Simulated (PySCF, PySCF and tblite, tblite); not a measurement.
# C₆H₄ClFS: telling isomers apart by computed NMR, part 4 of 4

PySCF and tblite. Atoms count from 0. The steps go on from the part before.

## 25. Averages, isomer E: properties at B97-2/pcSseg-1 in chloroform

Job settings and geometry (Å):

```
{"job": {"study": "conf", "smiles": "Fc1ccsc1/C=C\\Cl", "search": {"seed": 5062, "n_embed": 60, "ff_keep": 14, "window": 2.5, "nmax": 3, "temps": [250, 298.15, 350], "t_ref": 298.15, "order": 0.0005}, "level": {"nmr": {"xc": "B97-2", "basis": "pcSseg-1", "solvent": "chloroform"}, "sp": {"xc": "B3LYP", "basis": "def2-SVP", "solvent": "chloroform"}}, "kind": "conf"}, "charge": 0, "multiplicity": 1}
F      0.589224     1.880956    -1.389174
C      0.833990     0.829074    -0.589903
C      2.135040     0.431980    -0.238678
C      2.110769    -0.655750     0.576624
S      0.518482    -1.196331     0.916851
C     -0.177474     0.062491    -0.055957
C     -1.578828     0.266104    -0.265190
C     -2.588150    -0.450743     0.231908
Cl    -2.374498    -1.807733     1.257771
H      3.022187     0.933213    -0.578204
H      2.944611    -1.177029     1.001735
H     -1.821035     1.105092    -0.904139
H     -3.618705    -0.220836     0.018628
```

The program printed:

```text
conformer  sym    E(xTB)   E(DFT)   G(298.15 K)  weight  dipole/D
    1     Cs      0.000    0.000    0.000   1.0000    0.604

mean shielding (ppm) by class
class atoms           250 K   298.15 K      350 K
  0 F  0            310.816    310.816    310.816
  1 C  1             23.035     23.035     23.035
  2 C  2             67.349     67.349     67.349
  3 C  3             53.842     53.842     53.842
  4 S  4            314.066    314.066    314.066
  5 C  5             61.866     61.866     61.866
  6 C  6             62.975     62.975     62.975
  7 C  7             61.742     61.742     61.742
  8 Cl 8            739.778    739.778    739.778
  9 H  9             24.629     24.629     24.629
 10 H  10            24.417     24.417     24.417
 11 H  11            24.358     24.358     24.358
 12 H  12            25.413     25.413     25.413
```

Wall time 69 s (1 thread of Arm Neoverse N1, shared host). This counts the runs that the step sums up.

The search (ETKDG, MMFF94s, GFN2-xTB) embedded 60 structures, kept 4 distinct ones after the force field and 2 after xTB; 1 was carried on (window 2.5 kcal/mol at the search's own energies). Energies: B3LYP/def2-SVP in chloroform with D3(BJ).

The conformers at 298 K:

```tsv
no.	group	mirror pair	ΔE xTB	ΔE DFT	ΔG	weight (%)	μ (D)	S4–C5–C6–C7 (°)	A, B, C (GHz)
1	Cs	no	0.00	0.00	0.00	100.0	0.60	0	2.23, 0.87, 0.62
```

Energies in kcal/mol. ΔG holds xTB vibrations and rotation, symmetry numbers and mirror pairs.

Shifts against references run at the same level (¹H TMS 31.80, ¹³C TMS 186.8 ppm of shielding), by class of atoms, at 298 K:

```tsv
atoms	environment	average
C1	aromatic carbon bearing fluorine	163.8
C3	aromatic CH next to the ring sulfur	133.0
C7	alkene CH	125.1
C5	substituted aromatic carbon next to the ring sulfur	125.0
C6	alkene CH	123.9
C2	aromatic CH	119.5
H11	hydrogen on an alkene CH	7.45
H10	hydrogen on an aromatic CH next to the ring sulfur	7.39
H9	hydrogen on an aromatic CH	7.17
H12	hydrogen on an alkene CH	6.39
F0	aryl fluorine	310.8 (σ)
S4	aromatic ring sulfur	314 (σ)
Cl8	chlorine bonded to C	740 (σ)
```

Effective distances for nuclear Overhauser effects, ⟨r⁻⁶⟩^(−1/6) over all pairs of two classes (Å): H11···H12 2.42; H9···H10 2.64.

## 26. Shieldings, isomer C, conformer 1: HCTH407/pcSseg-1 in methanol

Job settings and geometry (Å):

```
{"job": {"xc": "HCTH407", "basis": "pcSseg-1", "solvent": "methanol", "scf": {"damp": 0.3}, "kind": "nmr", "pop": false}, "charge": 0, "multiplicity": 1}
F     -2.208339    -1.886730     0.584008
C     -1.288990    -0.964836     0.291867
C     -1.705638     0.281134    -0.146090
C     -0.731637     1.222800    -0.443809
C      0.615250     0.917470    -0.304356
Cl     1.775524     2.140707    -0.694086
C      1.024050    -0.344402     0.139068
S      2.687837    -0.827178     0.347863
C      0.044288    -1.293078     0.439025
H     -2.758528     0.505304    -0.250135
H     -1.016788     2.209036    -0.789333
H      3.234188     0.319999    -0.032116
H      0.324395    -2.279739     0.784652
```

The program printed:

```text
damping 0.30 in the first 6 cycles
final grid: 123832 points
cycle   1  E = -1189.1971958044  dE =  1.375e+00  |g| = 5.750e-01  |ddm| = 4.023e+00
cycle   2  E = -1189.2316799320  dE = -3.448e-02  |g| = 4.242e-01  |ddm| = 9.019e-01
cycle   3  E = -1189.2369910390  dE = -5.311e-03  |g| = 3.795e-01  |ddm| = 6.365e-01
cycle   4  E = -1189.2359812627  dE =  1.010e-03  |g| = 3.761e-01  |ddm| = 6.328e-01
cycle   5  E = -1189.2295469074  dE =  6.434e-03  |g| = 3.993e-01  |ddm| = 6.958e-01
cycle   6  E = -1189.0994554442  dE =  1.301e-01  |g| = 8.435e-01  |ddm| = 1.216e+00
cycle   7  E = -1188.4016203674  dE =  6.978e-01  |g| = 1.815e+00  |ddm| = 2.586e+00
cycle   8  E = -1189.2545898615  dE = -8.530e-01  |g| = 2.150e-01  |ddm| = 1.894e+00
cycle   9  E = -1189.2614404908  dE = -6.851e-03  |g| = 1.197e-01  |ddm| = 2.978e-01
cycle  10  E = -1189.2645802727  dE = -3.140e-03  |g| = 1.485e-02  |ddm| = 1.061e-01
cycle  11  E = -1189.2646287252  dE = -4.845e-05  |g| = 5.786e-03  |ddm| = 1.900e-02
cycle  12  E = -1189.2646371078  dE = -8.383e-06  |g| = 1.573e-03  |ddm| = 6.286e-03
cycle  13  E = -1189.2646376556  dE = -5.477e-07  |g| = 7.329e-04  |ddm| = 2.293e-03
cycle  14  E = -1189.2646377928  dE = -1.372e-07  |g| = 1.236e-04  |ddm| = 8.227e-04
cycle  15  E = -1189.2646377961  dE = -3.263e-09  |g| = 4.607e-05  |ddm| = 1.548e-04
cycle  16  E = -1189.2646377966  dE = -4.914e-10  |g| = 1.483e-05  |ddm| = 6.247e-05
converged SCF energy = -1189.2646377966

GIAO shielding tensors (ppm)
atom      isotropic    diamagn.    paramagn.     s11        s22        s33       span
  0 F      277.911     477.991    -200.080    202.037    277.011    354.684    152.647
  1 C       19.249     252.635    -233.386    -54.090     31.694     80.143    134.234
  2 C       70.717     255.590    -184.872     -3.928     56.349    159.732    163.659
  3 C       52.289     249.846    -197.558    -37.195     42.919    151.142    188.336
  4 C       55.097     253.842    -198.745    -24.149     80.812    108.627    132.776
  5 Cl     709.385    1149.040    -439.655    535.192    642.752    950.212    415.019
  6 C       46.938     257.793    -210.855    -22.915     24.568    139.162    162.077
  7 S      526.537    1056.223    -529.686    331.838    497.323    750.451    418.614
  8 C       69.931     252.165    -182.234     -4.761     60.822    153.731    158.492
  9 H       24.559      29.450      -4.891     21.143     25.803     26.731      5.588
 10 H       23.958      30.387      -6.429     19.386     23.787     28.700      9.313
 11 H       26.202      29.574      -3.372     17.248     28.175     33.183     15.935
 12 H       24.290      30.446      -6.156     19.601     23.983     29.285      9.684
```

Wall time 49 s (1 thread of Arm Neoverse N1, shared host).

Key values: HOMO -5.76 eV, LUMO -1.71 eV; dipole 1.20 D.

## 27. Single-point energy, isomer C, conformer 1: BHandHLYP/cc-pVDZ in methanol

The job, as its differences from that of step 26:

```diff
@@ -1,2 +1,2 @@
-{"job": {"xc": "HCTH407", "basis": "pcSseg-1", "solvent": "methanol", "scf": {"damp": 0.3}, "kind": "nmr", "pop": false}, "charge": 0, "multiplicity": 1}
+{"job": {"xc": "BHandHLYP", "basis": "cc-pVDZ", "solvent": "methanol", "kind": "sp"}, "charge": 0, "multiplicity": 1}
 F     -2.208339    -1.886730     0.584008
```

The program printed:

```text
coarse grid: 13336 points
cycle   1  E = -1189.0405243889  dE =  2.046e+00  |g| = 5.342e-01  |ddm| = 7.071e+00
cycle   2  E = -1189.0562595059  dE = -1.574e-02  |g| = 5.223e-01  |ddm| = 1.771e+00
cycle   3  E = -1189.1076912062  dE = -5.143e-02  |g| = 5.819e-02  |ddm| = 8.574e-01
cycle   4  E = -1189.1084411542  dE = -7.499e-04  |g| = 2.762e-02  |ddm| = 1.313e-01
cycle   5  E = -1189.1086253221  dE = -1.842e-04  |g| = 8.458e-03  |ddm| = 5.889e-02
cycle   6  E = -1189.1086441578  dE = -1.884e-05  |g| = 1.781e-03  |ddm| = 1.515e-02
cycle   7  E = -1189.1086450089  dE = -8.512e-07  |g| = 6.406e-04  |ddm| = 4.023e-03
final grid: 123832 points
cycle   8  E = -1189.1233872158  dE = -8.863e-06  |g| = 2.884e-03  |ddm| = 2.798e-02
cycle   9  E = -1189.1233873803  dE = -1.645e-07  |g| = 2.967e-03  |ddm| = 9.565e-03
cycle  10  E = -1189.1233892706  dE = -1.890e-06  |g| = 2.158e-04  |ddm| = 4.794e-03
cycle  11  E = -1189.1233892795  dE = -8.968e-09  |g| = 8.473e-05  |ddm| = 4.866e-04
cycle  12  E = -1189.1233892813  dE = -1.761e-09  |g| = 1.810e-05  |ddm| = 1.977e-04
cycle  13  E = -1189.1233892814  dE = -1.173e-10  |g| = 6.973e-06  |ddm| = 5.257e-05
converged SCF energy = -1189.1233892814
```

It took 21 s on 1 thread of Arm Neoverse N1, shared host.

Key values: HOMO -7.39 eV, LUMO 0.44 eV; dipole 1.26 D.

## 28. The ensemble, isomer C: properties at HCTH407/pcSseg-1 in methanol

Job settings and geometry (Å):

```
{"job": {"study": "conf", "smiles": "Fc1ccc(Cl)c(S)c1", "search": {"seed": 5062, "n_embed": 60, "ff_keep": 14, "window": 2.5, "nmax": 3, "temps": [250, 298.15, 350], "t_ref": 298.15, "order": 0.0005}, "level": {"nmr": {"xc": "HCTH407", "basis": "pcSseg-1", "solvent": "methanol", "scf": {"damp": 0.3}}, "sp": {"xc": "BHandHLYP", "basis": "cc-pVDZ", "solvent": "methanol"}, "alter": {"geometry": "GFN1-xTB"}, "change": "HCTH407/pcSseg-1; solvent methanol; energies BHandHLYP/cc-pVDZ; damp 0.3; GFN1-xTB geometries"}, "kind": "conf"}, "charge": 0, "multiplicity": 1}
F     -2.208339    -1.886730     0.584008
C     -1.288990    -0.964836     0.291867
C     -1.705638     0.281134    -0.146090
C     -0.731637     1.222800    -0.443809
C      0.615250     0.917470    -0.304356
Cl     1.775524     2.140707    -0.694086
C      1.024050    -0.344402     0.139068
S      2.687837    -0.827178     0.347863
C      0.044288    -1.293078     0.439025
H     -2.758528     0.505304    -0.250135
H     -1.016788     2.209036    -0.789333
H      3.234188     0.319999    -0.032116
H      0.324395    -2.279739     0.784652
```

The program printed:

```text
conformer  sym    E(xTB)   E(DFT)   G(298.15 K)  weight  dipole/D
    1     Cs      0.000    0.000    0.000   1.0000    1.260

mean shielding (ppm) by class
class atoms           250 K   298.15 K      350 K
  0 F  0            277.911    277.911    277.911
  1 C  1             19.249     19.249     19.249
  2 C  2             70.717     70.717     70.717
  3 C  3             52.289     52.289     52.289
  4 C  4             55.097     55.097     55.097
  5 Cl 5            709.385    709.385    709.385
  6 C  6             46.938     46.938     46.938
  7 S  7            526.537    526.537    526.537
  8 C  8             69.931     69.931     69.931
  9 H  9             24.559     24.559     24.559
 10 H  10            23.958     23.958     23.958
 11 H  11            26.202     26.202     26.202
 12 H  12             24.29      24.29      24.29
```

Run time: 70 s. Hardware: 1 thread of Arm Neoverse N1, shared host. This counts the runs that the step sums up.

Against the first level, at 298 K (shieldings, ppm; largest changes first):

```tsv
atoms	B97-2/pcSseg-1 in chloroform	HCTH407/pcSseg-1 in methanol	change
Cl5	729	709	-19
F0	294.5	277.9	-16.6
S7	531	527	-4
C6	45.1	46.9	+1.9
C1	18.3	19.2	+1.0
C3	51.6	52.3	+0.7
C8	69.3	69.9	+0.6
C2	70.3	70.7	+0.5
C4	54.7	55.1	+0.4
H9	24.70	24.56	-0.14
```

Weights: from B3LYP/def2-SVP in chloroform energies 1: 100 %; from BHandHLYP/cc-pVDZ in methanol energies 1: 100 % (with a dispersion term where the level has one and the same thermal terms, so they don't follow from the SCF energies alone). Times: 67 s and 70 s.

## 29. Which isomer fits the signals?

Job settings and geometry (Å):

```
{"job": {"study": "set", "relation": "constitutional isomers", "members": [{"smiles": "[CH2:1]=[C:2]([Cl:3])[c:4]1[cH:5][s:6][cH:7][c:8]1[F:9]"}, {"smiles": "[F:1][c:2]1[cH:3][c:4]([Cl:5])[cH:6][cH:7][c:8]1[SH:9]"}, {"smiles": "[F:1][c:2]1[cH:3][cH:4][c:5]([Cl:6])[c:7]([SH:8])[cH:9]1"}, {"smiles": "[CH2:1]=[CH:2][c:3]1[cH:4][c:5]([F:6])[c:7]([Cl:8])[s:9]1"}, {"smiles": "[F:1][c:2]1[cH:3][cH:4][s:5][c:6]1/[CH:7]=[CH:8]\\[Cl:9]"}], "charge": 0, "search": {"seed": 5062, "n_embed": 60, "ff_keep": 14, "window": 2.5, "nmax": 3, "temps": [250, 298.15, 350], "t_ref": 298.15, "order": 0.0005}, "level": {"nmr": {"xc": "B97-2", "basis": "pcSseg-1", "solvent": "chloroform"}, "sp": {"xc": "B3LYP", "basis": "def2-SVP", "solvent": "chloroform"}}, "dp4": {"C": [2.5, 10], "H": [0.15, 10]}, "second_levels": [{"nmr": {"xc": "HCTH407", "basis": "pcSseg-1", "solvent": "methanol", "scf": {"damp": 0.3}}, "wide": true, "sp": {"xc": "BHandHLYP", "basis": "cc-pVDZ", "solvent": "methanol"}, "alter": {"geometry": "GFN1-xTB"}, "change": "HCTH407/pcSseg-1; solvent methanol; energies BHandHLYP/cc-pVDZ; damp 0.3; GFN1-xTB geometries"}], "kind": "set"}, "charge": 0, "multiplicity": 1}
C     -2.097755    -0.857522    -0.288937
C     -1.399011     0.197923     0.112607
Cl    -2.254386     1.602687     0.686256
C      0.048965     0.327568     0.129313
C      0.726227     1.439982     0.552303
S      2.425454     1.282378     0.444970
C      2.282272    -0.307529    -0.181808
C      0.980725    -0.671509    -0.290408
F      0.623406    -1.876841    -0.757283
H     -1.620154    -1.748347    -0.651342
H     -3.172536    -0.854593    -0.263526
H      0.304687     2.351739     0.924383
H      3.147717    -0.885450    -0.434257
```

The program printed:

```text
isomer  G rel   conformers  SMILES
A    25.458      2   C=C(Cl)c1cscc1F
B     0.236      1   Fc1cc(Cl)ccc1S
C     0.000      1   Fc1ccc(Cl)c(S)c1
D    29.385      2   C=Cc1cc(F)c(Cl)s1
E    23.435      1   Fc1ccsc1/C=C\Cl

signals of isomer C at the second level: probabilities [0.02373, 6e-05, 0.97621, 0.0, 0.0]
```

The 5 candidates (constitutional isomers), with energies and dipoles from their ensembles above, at 298 K; shieldings at B97-2/pcSseg-1 in chloroform:

```tsv
isomer	SMILES	conformers	ΔE	ΔG	μ rms (D)
A	C=C(Cl)c1cscc1F	2	24.97	25.46	1.34
B	Fc1cc(Cl)ccc1S	1	0.19	0.24	0.59
C	Fc1ccc(Cl)c(S)c1	1	0.00	0.00	1.28
D	C=Cc1cc(F)c(Cl)s1	2	29.19	29.39	2.44
E	Fc1ccsc1/C=C\Cl	1	22.54	23.43	0.60
```

Energies in kcal/mol.

The signals of isomer C, computed at a second level (HCTH407/pcSseg-1 in methanol on GFN1-xTB geometries), stand in for a spectrum. The test takes 6 C values. Each candidate's shieldings are matched to them as sorted lists by a straight-line fit, or by a shift alone where signals are few or close (slope 1; a small slope inflates the errors), and the errors are weighed by Student-t tails (C: width 2.5 ppm).

```tsv
candidate	C slope	C mean error	C largest	P(C)	P(all)
A	0.89	1.7	2.8	2.4	2.4
B	0.78	3.4	6.6	0.0	0.0
C	1.01	0.3	1.0	97.6	97.6
D	0.86	4.0	10.6	0.0	0.0
E	0.81	5.9	8.2	0.0	0.0
```

Errors in ppm, probabilities in per cent.

## 30. Summary of results

This closing draws on all 4 parts.

| quantity | value |
| --- | --- |
| conformers, isomer A | 2; the first in weight is no. 1 (Cs), 98 % at 298 K |
| root-mean-square dipole, isomer A | 1.34 D |
| averaged ¹³C shifts, isomer A (B97-2/pcSseg-1 in chloroform) | 161.9, 140.3, 133.0, 128.6, 119.4, 114.5 ppm |
| averaged ¹H shifts, isomer A (B97-2/pcSseg-1 in chloroform) | 7.56, 6.97, 6.52, 5.91 ppm |
| conformers, isomer B | 1; the first in weight is no. 1 (Cs), 100 % at 298 K |
| root-mean-square dipole, isomer B | 0.59 D |
| averaged ¹³C shifts, isomer B (B97-2/pcSseg-1 in chloroform) | 163.6, 138.6, 131.9, 129.3, 126.6, 121.0 ppm |
| averaged ¹H shifts, isomer B (B97-2/pcSseg-1 in chloroform) | 7.57, 7.46, 7.41, 4.84 ppm |
| conformers, isomer C | 1; the first in weight is no. 1 (Cs), 100 % at 298 K |
| root-mean-square dipole, isomer C | 1.28 D |
| averaged ¹³C shifts, isomer C (B97-2/pcSseg-1 in chloroform) | 168.6, 141.8, 135.2, 132.1, 117.5, 116.6 ppm |
| averaged ¹H shifts, isomer C (B97-2/pcSseg-1 in chloroform) | 7.72, 7.40, 7.11, 5.62 ppm |
| conformers, isomer D | 2; the first in weight is no. 1 (Cs), 82 % at 298 K |
| root-mean-square dipole, isomer D | 2.44 D |
| averaged ¹³C shifts, isomer D (B97-2/pcSseg-1 in chloroform) | 160.7, 145.7, 134.4, 122.0, 119.2, 118.5 ppm |
| averaged ¹H shifts, isomer D (B97-2/pcSseg-1 in chloroform) | 6.97, 6.85, 6.08, 5.59 ppm |
| conformers, isomer E | 1; the first in weight is no. 1 (Cs), 100 % at 298 K |
| root-mean-square dipole, isomer E | 0.60 D |
| averaged ¹³C shifts, isomer E (B97-2/pcSseg-1 in chloroform) | 163.8, 133.0, 125.1, 125.0, 123.9, 119.5 ppm |
| averaged ¹H shifts, isomer E (B97-2/pcSseg-1 in chloroform) | 7.45, 7.39, 7.17, 6.39 ppm |
| lowest in free energy | B, C, within 0.5 kcal/mol of one another |
| signals of C (HCTH407/pcSseg-1 in methanol on GFN1-xTB geometries) | best fit C, 98 % |

**Reading.** Conformer 1 leads for isomer A with 98 % at 298 K, and its share goes from 99 % at 250 K to 97 % at 350 K. The search found one conformer for isomer B in the window, so the averages are its own values. Protons on O, N, S or Se exchange and bind to solvent, so their values hold for the lone molecule only. The search found one conformer for isomer C in the window, so the averages are its own values. At 298 K conformer 1 holds 82 % of the ensemble for isomer D (86 % at 250 K, 78 % at 350 K). Among conformers of isomer D over 5 %, C3 differs by 6.2 ppm, while the average moves by 0.5 ppm from 250 to 350 K. The search found one conformer for isomer E in the window, so the averages are its own values. Going from B97-2/pcSseg-1 in chloroform to HCTH407/pcSseg-1 in methanol moves Cl5 of isomer C most, by 19 ppm of raw shielding (the geometries differ too). The test names the right isomer, C, with 98 %. The stand-in spectrum is computed, so it shares conformers and some errors with the candidates; a measured one would test harder.
